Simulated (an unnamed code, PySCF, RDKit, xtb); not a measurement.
# Si2H2OF: from the formula to a structure, part 2 of 2

Given the formula Si2H2OF (odd number of electrons) and nothing else, which arrangement of the atoms is the most stable in the gas at 298.15 K, and what are its properties?

xtb, the unnamed code and PySCF; isolated molecules. The steps go on from the part before.

### Step 11. c816 at CCSD(T)/def2-SVP

Contents of input.yaml:

```yaml
basis:
  gaussian: {orbitals: def2-SVP}
crystal:
  periodic: [false, false, false]
  atoms:
    - {symbol: F, position_ang: [0.774826, -0.142747, 1.413713]}
    - {symbol: O, position_ang: [-0.965861, 0.439098, -0.521132]}
    - {symbol: Si, position_ang: [-2.575493, -0.011204, -0.392653]}
    - {symbol: Si, position_ang: [0.457266, 0.884357, 0.205824]}
    - {symbol: H, position_ang: [-2.753318, 0.219546, 1.126205]}
    - {symbol: H, position_ang: [1.542369, 0.726132, -0.816007]}
magnetization: {spin_polarized: true, initial_magnetization: 1}
correlation: {method: ccsd_t, frozen_orbitals: {F: 1, Si: 5, H: 0, O: 1}}
scf: {omitted_lower_state_checks: [cluster_reference]}
```

On the command line:

```bash
$ dft run input.yaml --threads 1 --pin off --max-ram 2610MiB --events-out events.jsonl --progress --plain --runs-dir runs
```

The log of the run (excerpt; [...] marks lines left out):

```text
Warning: RAYON_NUM_THREADS=1 ignored (pool sized by the plan → 1); use --threads N
Functional definition: HF
  name "HF"
[...]
691 factors; integrals over basis functions are off by at most 1.2e-3 eV
[...]
mean field -20491.68241965 eV, -753.0554391610 hartree, gradient 8.9e-6 eV, S^2 0.936624; 2 other end points of the search recorded, 0 dependent functions left out
12 core orbitals not correlated: weight in the atoms' cores, before any rotation towards them, 1.000 or more for the frozen orbitals, at most 0.000 for the correlated occupied ones
reference -20491.68241965 eV, -753.0554391610 hartree; 12, 11 occupied and 50, 51 virtual orbitals, 691 factors
second order -14.03103989 eV of doubles, -0.00000000 eV of singles
cycle   1  -14.30979964 eV  change   -2.8e-1 eV  update   1.1e-1
[...]
cycle  15  -15.00887134 eV  change    1.0e-5 eV  update   2.0e-5
perturbative correction -0.33082287 eV, -0.0121575163 hartree
Total energy: -20507.02211387 eV, -753.6191625258 hartree
Checks for a lower state left out: cluster_reference
```

It took 25 s on 1 thread of Intel Xeon at 2.50GHz (Skylake/Cascade Lake), shared host.

### Step 12. Free energies and the winner

Energies in kcal/mol from c739a; G adds the thermal terms to the CCSD(T)/def2-SVP + MP2/def2-TZVPP - MP2/def2-SVP energy. The columns left of the relaxed level are at the tight-binding geometries.

```tsv
label	SMILES	spin	GFN2-xTB	HF/STO-3G	r2SCAN-D4/def2-SVP	B3LYP/6-31G*	HF/def2-SVP	MP2/def2-SVP	CCSD(T)/def2-SVP + MP2/def2-TZVPP - MP2/def2-SVP	G	share at equilibrium	T1
c739a	F[Si]O[SiH2]	doublet	0.0	0.0	0.0	0.0	0.0	0.0	0.0	0.0	100.0 %	0.017
c816	F[SiH]O[SiH]	doublet	10.2	16.7	17.0	16.7	14.4	19.7	17.1	16.1	< 0.1 %	0.040
c832b	F[SiH]O[SiH]	doublet	10.6	17.4	17.3	17.1	15.3	20.0	17.1	16.7	< 0.1 %	0.039
```

Lowest found: c739a, `F[Si]O[SiH2]`, a doublet of point group C1. Bond lengths: F1–Si3 1.631 Å, O2–Si3 1.658 Å, O2–Si4 1.679 Å, Si4–H5 1.492 Å, Si4–H6 1.494 Å. Angles: F1–Si3–O2 101.5°, Si3–O2–Si4 145.5°, O2–Si4–H5 107.6°, O2–Si4–H6 110.1°, H5–Si4–H6 110.0°.

```xyz
6

F    -3.0259   -0.0845   -1.8932
O    -1.5476    1.1728   -0.2448
Si   -3.1406    0.9733   -0.6574
Si    0.0361    0.7264   -0.5809
H     0.9248    1.4821    0.3497
H     0.3749    1.0639   -1.9965
```

### Step 13. Density, orbitals and dipole (PBE0/def2-TZVPD)

Contents of input.yaml:

```yaml
crystal:
  periodic: [false, false, false]
  atoms:
    - {symbol: F, position_ang: [-3.025857, -0.084495, -1.893233]}
    - {symbol: O, position_ang: [-1.547650, 1.172766, -0.244796]}
    - {symbol: Si, position_ang: [-3.140622, 0.973263, -0.657396]}
    - {symbol: Si, position_ang: [0.036069, 0.726356, -0.580865]}
    - {symbol: H, position_ang: [0.924757, 1.482120, 0.349663]}
    - {symbol: H, position_ang: [0.374949, 1.063867, -1.996485]}
basis:
  gaussian:
    orbitals: def2-TZVPD
magnetization:
  spin_polarized: true
  initial_magnetization: 1
hamiltonian:
  xc: {name: PBE0}
output: {forces: true, orbitals: {seedname: orbitals}}
```

On the command line:

```bash
$ dft run input.yaml --threads 1 --pin off --max-ram 2610MiB --events-out events.jsonl --progress --plain --runs-dir runs
```

The log of the run (excerpt; [...] marks lines left out):

```text
Warning: RAYON_NUM_THREADS=1 ignored (pool sized by the plan → 1); use --threads N
Functional definition: PBE0
  name "PBE0"
[...]
1075 factors; their error is unknown
[...]
mean field -20544.56118902 eV, -754.9986980929 hartree, gradient 3.7e-5 eV, S^2 0.752348; 0 other end points of the search recorded, 0 dependent functions left out
[...]
reference -20544.56122655 eV, -754.9986994720 hartree; 24, 23 occupied and 160, 161 virtual orbitals, 1075 factors
Total energy: -20544.56122655 eV, -754.9986994720 hartree
Atom 0 at    -3.025857    -0.084495    -1.893233 Å, force    -0.051941     0.260624     0.299511 eV/Å
Atom 1 at    -1.547650     1.172766    -0.244796 Å, force    -0.124764    -0.214393    -0.280417 eV/Å
Atom 2 at    -3.140622     0.973263    -0.657396 Å, force     0.746034    -0.190642    -0.144332 eV/Å
Atom 3 at     0.036069     0.726356    -0.580865 Å, force    -0.446927     0.212550     0.078551 eV/Å
Atom 4 at     0.924757     1.482120     0.349663 Å, force    -0.062940    -0.038315    -0.011988 eV/Å
Atom 5 at     0.374949     1.063867    -1.996485 Å, force    -0.059462    -0.029823     0.058675 eV/Å
Dipole moment:     0.117695     0.087152     0.099422 e Å
```

It took 27 s on 1 thread of Intel Xeon at 2.50GHz (Skylake/Cascade Lake), shared host.

### Step 14. Frequencies after a tight-binding relaxation (GFN2-xTB)

Contents of start.xyz:

```xyz
6
c739a
F     -3.025857    -0.084495    -1.893233
O     -1.547650     1.172766    -0.244796
Si    -3.140622     0.973263    -0.657396
Si     0.036069     0.726356    -0.580865
H      0.924757     1.482120     0.349663
H      0.374949     1.063867    -1.996485
```

On the command line:

```bash
$ xtb start.xyz --gfn 2 --ohess tight --uhf 1
```

The log of the run (excerpt; [...] marks lines left out):

```text
* xtb version 6.7.1
[...]
          :  # basis functions                  30          :
[...]
          :  # electrons                        23          :
[...]
          :  Hamiltonian                  GFN2-xTB          :
[...]
          :  net charge                          0          :
          :  unpaired electrons                  1          :
[...]
   *** convergence criteria satisfied after 14 iterations ***
[...]
   *** GEOMETRY OPTIMIZATION CONVERGED AFTER 22 ITERATIONS ***
[...]
   *** convergence criteria satisfied after 3 iterations ***
[...]
         ::                     SUMMARY                     ::
         :::::::::::::::::::::::::::::::::::::::::::::::::::::
         :: total energy             -13.341387676302 Eh    ::
         :: gradient norm              0.000369130444 Eh/a0 ::
         :: HOMO-LUMO gap              1.259067383987 eV    ::
         ::.................................................::
         :: SCC energy               -13.398212446332 Eh    ::
         :: -> isotropic ES            0.045646177114 Eh    ::
         :: -> anisotropic ES         -0.004493182448 Eh    ::
         :: -> anisotropic XC         -0.003958113766 Eh    ::
         :: -> dispersion             -0.003978239904 Eh    ::
         :: repulsion energy           0.056824770030 Eh    ::
         :: add. restraining           0.000000000000 Eh    ::
         :: total charge               0.000000000000 e     ::
         :::::::::::::::::::::::::::::::::::::::::::::::::::::
[...]
        12        1.0000           -0.2752588              -7.4902 (HOMO)
        13                         -0.2289883              -6.2311 (LUMO)
[...]
     #   Z          covCN         q      C6AA      α(0)
     1   9 F        0.704    -0.307    12.411     4.160
     2   8 O        1.540    -0.433    21.574     6.266
     3  14 Si       1.535     0.486   184.434    28.941
     4  14 Si       2.672     0.411   178.994    29.382
     5   1 H        0.921    -0.085     5.078     3.524
     6   1 H        0.921    -0.072     4.673     3.381
[...]
          | TOTAL ENERGY              -13.341387676314 Eh   |
          | TOTAL ENTHALPY            -13.312698659592 Eh   |
          | TOTAL FREE ENERGY         -13.350011490398 Eh   |
          | GRADIENT NORM               0.000368979176 Eh/α |
[...]
```

### Step 15. Electronic excitations (TD-PBE0/def2-SVPD)

Contents of input.py:

```python
# F[Si]O[SiH2]
from pyscf import gto, dft, tdscf

mol = gto.M(
    atom=[
    ('F', (-3.025857, -0.084495, -1.893233)),
    ('O', (-1.547650, 1.172766, -0.244796)),
    ('Si', (-3.140622, 0.973263, -0.657396)),
    ('Si', (0.036069, 0.726356, -0.580865)),
    ('H', (0.924757, 1.482120, 0.349663)),
    ('H', (0.374949, 1.063867, -1.996485)),
],
    spin=1,
    verbose=3,
    basis='def2-svpd',
    max_memory=1860,
    charge=0,
)

myscf = dft.UKS(mol)
myscf.xc = 'pbe0'
myscf = myscf.density_fit(auxbasis='def2-universal-jkfit')
myscf.grids.level = 2
myscf.max_cycle = 100
myscf.kernel()
if not myscf.converged:
    myscf = myscf.newton().run(myscf.mo_coeff, myscf.mo_occ)

energy = myscf.e_tot
print('E = %.10f Eh' % energy)

td = myscf.TDA()
td.nstates = 5
td.kernel()
td.analyze()
roots = td.e * 27.211386
osc = td.oscillator_strength()
print('state   eV      nm      f')
for i, (w, f) in enumerate(zip(roots, osc), 1):
    print('%3d %9.4f %8.1f %9.5f' % (i, w, 1239.842 / w, f))
```

On the command line:

```bash
$ OMP_NUM_THREADS=1 python input.py
```

The log of the run:

```text
WARN: HOMO -0.17129822245259 >= LUMO -0.17129822245259

converged SCF energy = -754.584094257283  <S^2> = 0.75208429  2S+1 = 2.0020832
E = -754.5840942573 Eh
Excitation energies (eV)
[2.93642193 3.46588123 4.40328426 4.51175126 4.96858806]

** Excitation energies and oscillator strengths **
state   eV      nm      f
  1    2.9364    422.2   0.00064
  2    3.4659    357.7   0.02815
  3    4.4033    281.6   0.02559
  4    4.5118    274.8   0.01761
  5    4.9686    249.5   0.00347
```

The roots found:

```tsv
excited state	energy (eV)	strength
1	2.936	0.0006
2	3.466	0.0282
3	4.403	0.0256
4	4.512	0.0176
5	4.969	0.0035
```

### Step 16. The cation at the same geometry (PBE0/def2-TZVPD)

input.yaml: that of step 13 with these lines changed.

```diff
@@ -12,7 +12,4 @@
     orbitals: def2-TZVPD
-magnetization:
-  spin_polarized: true
-  initial_magnetization: 1
+total_charge: 1
 hamiltonian:
-  xc: {name: PBE0}
-output: {forces: true, orbitals: {seedname: orbitals}}
+  xc: pbe0
```

On the command line:

```bash
$ dft run input.yaml --threads 1 --pin off --max-ram 2610MiB --events-out events.jsonl --progress --plain --runs-dir runs
```

The log of the run:

```text
Warning: RAYON_NUM_THREADS=1 ignored (pool sized by the plan → 1); use --threads N
Functional definition: PBE0
  name "PBE0"
  parameter a = 0.25
  parameter kappa = 0.804
  parameter beta = 0.06672455060314922
  exchange = (1 - a)*pbe_x(kappa = kappa, mu = beta*pi^2/3) + a*exact_x
  correlation = pbe_c(beta = beta)
1075 factors; their error is unknown
mean field evaluation 1: about -20518.0719 eV, gradient 1.1e2 eV
mean field evaluation 2: about -20399.6234 eV, gradient 2.4e2 eV
mean field evaluation 4: about -20535.3555 eV, gradient 1.6e1 eV
mean field evaluation 8: about -20535.9544 eV, gradient 8.0e-2 eV
mean field evaluation 16: about -20535.9791 eV, gradient 3.0e-5 eV
mean field -20535.97910646 eV, -754.6833123758 hartree, gradient 3.0e-5 eV, S^2 0.000000; 0 other end points of the search recorded, 0 dependent functions left out
reference -20535.97914322 eV, -754.6833137266 hartree; 23, 23 occupied and 161, 161 virtual orbitals, 1075 factors
Total energy: -20535.97914322 eV, -754.6833137266 hartree
```

Wall time 9.9 s (1 thread of Intel Xeon at 2.50GHz (Skylake/Cascade Lake), shared host).

Difference from the parent: 8.58 eV. Only this spin of the product was run; a higher spin can lie lower.

### Step 17. The anion at the same geometry (PBE0/def2-TZVPD)

input.yaml: that of step 16 with these lines changed.

```diff
@@ -12,4 +12,6 @@
     orbitals: def2-TZVPD
-total_charge: 1
+total_charge: -1
 hamiltonian:
   xc: pbe0
+scf:
+  lower_state_search: "off"
```

On the command line:

```bash
$ dft run input.yaml --threads 1 --pin off --max-ram 2610MiB --events-out events.jsonl --progress --plain --runs-dir runs
```

The log of the run (excerpt; [...] marks lines left out):

```text
Warning: RAYON_NUM_THREADS=1 ignored (pool sized by the plan → 1); use --threads N
Functional definition: PBE0
  name "PBE0"
[...]
1075 factors; their error is unknown
[...]
mean field -20545.51774112 eV, -755.0338507341 hartree, gradient 3.8e-6 eV, S^2 0.000000; 0 other end points of the search recorded, 0 dependent functions left out
reference -20545.51777751 eV, -755.0338520715 hartree; 24, 24 occupied and 160, 160 virtual orbitals, 1075 factors
Total energy: -20545.51777751 eV, -755.0338520715 hartree
Checks for a lower state left out: stability, starts, cluster_reference, orbital_swaps, neighbouring_geometries, increment
```

Wall time 7.8 s (1 thread of Intel Xeon at 2.50GHz (Skylake/Cascade Lake), shared host).

Parent less the species with the added electron: 0.96 eV.

### Step 18. The quartet at the same geometry (PBE0/def2-TZVPD)

input.yaml: that of step 17 with these lines changed.

```diff
@@ -12,6 +12,6 @@
     orbitals: def2-TZVPD
-total_charge: -1
+magnetization:
+  spin_polarized: true
+  initial_magnetization: 3
 hamiltonian:
   xc: pbe0
-scf:
-  lower_state_search: "off"
```

On the command line:

```bash
$ dft run input.yaml --threads 1 --pin off --max-ram 2610MiB --events-out events.jsonl --progress --plain --runs-dir runs
```

The log of the run:

```text
Warning: RAYON_NUM_THREADS=1 ignored (pool sized by the plan → 1); use --threads N
Functional definition: PBE0
  name "PBE0"
  parameter a = 0.25
  parameter kappa = 0.804
  parameter beta = 0.06672455060314922
  exchange = (1 - a)*pbe_x(kappa = kappa, mu = beta*pi^2/3) + a*exact_x
  correlation = pbe_c(beta = beta)
1075 factors; their error is unknown
mean field evaluation 1: about -20535.2023 eV, gradient 4.3e1 eV
mean field evaluation 2: about -20501.3281 eV, gradient 9.4e1 eV
mean field evaluation 4: about -20541.2593 eV, gradient 9.0e0 eV
mean field evaluation 8: about -20541.4977 eV, gradient 1.2e-1 eV
mean field evaluation 16: about -20541.5232 eV, gradient 8.7e-5 eV
mean field -20541.52319766 eV, -754.8870539695 hartree, gradient 8.7e-5 eV, S^2 3.753853; 0 other end points of the search recorded, 0 dependent functions left out
reference -20541.52323507 eV, -754.8870553444 hartree; 25, 22 occupied and 159, 162 virtual orbitals, 1075 factors
Total energy: -20541.52323507 eV, -754.8870553444 hartree
```

Run time: 19 s. Hardware: 1 thread of Intel Xeon at 2.50GHz (Skylake/Cascade Lake), shared host.

It lies 3.04 eV above the doublet.

### Step 19. Stability of the SCF solution (PBE0/def2-SVP)

Contents of run.py:

```python
from pyscf import gto, dft

mol = gto.Mole()
mol.atom = [
    ('F', (-3.025857, -0.084495, -1.893233)),
    ('O', (-1.547650, 1.172766, -0.244796)),
    ('Si', (-3.140622, 0.973263, -0.657396)),
    ('Si', (0.036069, 0.726356, -0.580865)),
    ('H', (0.924757, 1.482120, 0.349663)),
    ('H', (0.374949, 1.063867, -1.996485)),
]
mol.max_memory = 1860
mol.charge = 0
mol.verbose = 3
mol.basis = 'def2-svp'
mol.spin = 1
mol.build()

mf = dft.UKS(mol, xc='pbe0')
mf = mf.density_fit(auxbasis='def2-universal-jkfit')
mf.grids.level = 3
mf.max_cycle = 100
mf.kernel()
if not mf.converged:
    mf = mf.newton().run(mf.mo_coeff, mf.mo_occ)

e_tot = mf.e_tot
print('E = %.10f Eh' % e_tot)
mo_i, mo_e, stable_i, stable_e = mf.stability(internal=True, external=True, return_status=True)
print('stable: internal', stable_i, 'external', stable_e)
```

On the command line:

```bash
$ OMP_NUM_THREADS=1 python run.py
```

The log of the run:

```text
WARN: HOMO -0.171755518790619 >= LUMO -0.171755518790619

converged SCF energy = -754.563630838379  <S^2> = 0.75165686  2S+1 = 2.0016562
E = -754.5636308384 Eh
<class 'pyscf.df.df_jk.DFUKS'> wavefunction is stable in the internal stability analysis
<class 'pyscf.df.df_jk.DFUKS'> wavefunction is stable in the real -> complex stability analysis
<class 'pyscf.df.df_jk.DFUKS'> wavefunction has an UHF/UKS -> GHF/GKS instability
stable: internal True external False
```

The stability test raises a flag; for an open shell a flag towards a general spinor solution can be the free rotation of the spin.

### Step 20. Summary of results

What follows sums up all 2 parts.

| quantity | value |
| --- | --- |
| lowest structure found | F[Si]O[SiH2], doublet, C1 |
| next finalist | F[SiH]O[SiH], doublet, 16.1 kcal/mol higher in G |
| share at equilibrium, among the finalists | 100.0 % |
| funnel | 27 starts, 22 minima at GFN2-xTB, 17 screening runs, 4 relaxed, 3 ranked |
| harmonic wavenumbers, lowest and highest (B3LYP/6-31G*) | 66 and 2226 cm⁻¹ |
| rotational constants, same geometry | 0.4089, 0.08537, 0.07143 cm⁻¹ |
| dipole moment (PBE0/def2-TZVPD) | 0.85 D |
| HOMO energy (highest over α and β) (PBE0/def2-TZVPD) | -6.35 eV |
| LUMO energy (lowest over α and β) (PBE0/def2-TZVPD) | -2.58 eV |
| lowest excitation (TD-PBE0/def2-SVPD) | 2.94 eV (f = 0.001) |
| strongest of the states computed, same level | 3.47 eV (f = 0.028) |
| vertical ionisation energy (to the singlet cation) | 8.58 eV |
| vertical electron affinity | 0.96 eV |
| vertical quartet less doublet | +3.04 eV |

What this shows: The lowest structure found is `F[Si]O[SiH2]`. The margin of 16.1 kcal/mol over the next finalist is beyond the usual error of the last level; it says nothing of structures that weren't ranked. HF/STO-3G, r2SCAN-D4/def2-SVP, B3LYP/6-31G*, HF/def2-SVP and MP2/def2-SVP already put its bonding pattern lowest among the structures in one piece; GFN2-xTB favours the doublet O=[Si][SiH2]F (c425a, not a finalist). 3 minima inside the window were never screened. The stability test raises a flag; for an open shell a flag towards a general spinor solution can be the free rotation of the spin. The search is not exhaustive (a finite list of starts, one conformer a finalist), so a lower isomer can't be ruled out. Patterns outside the rules of the enumeration were met only by chance.
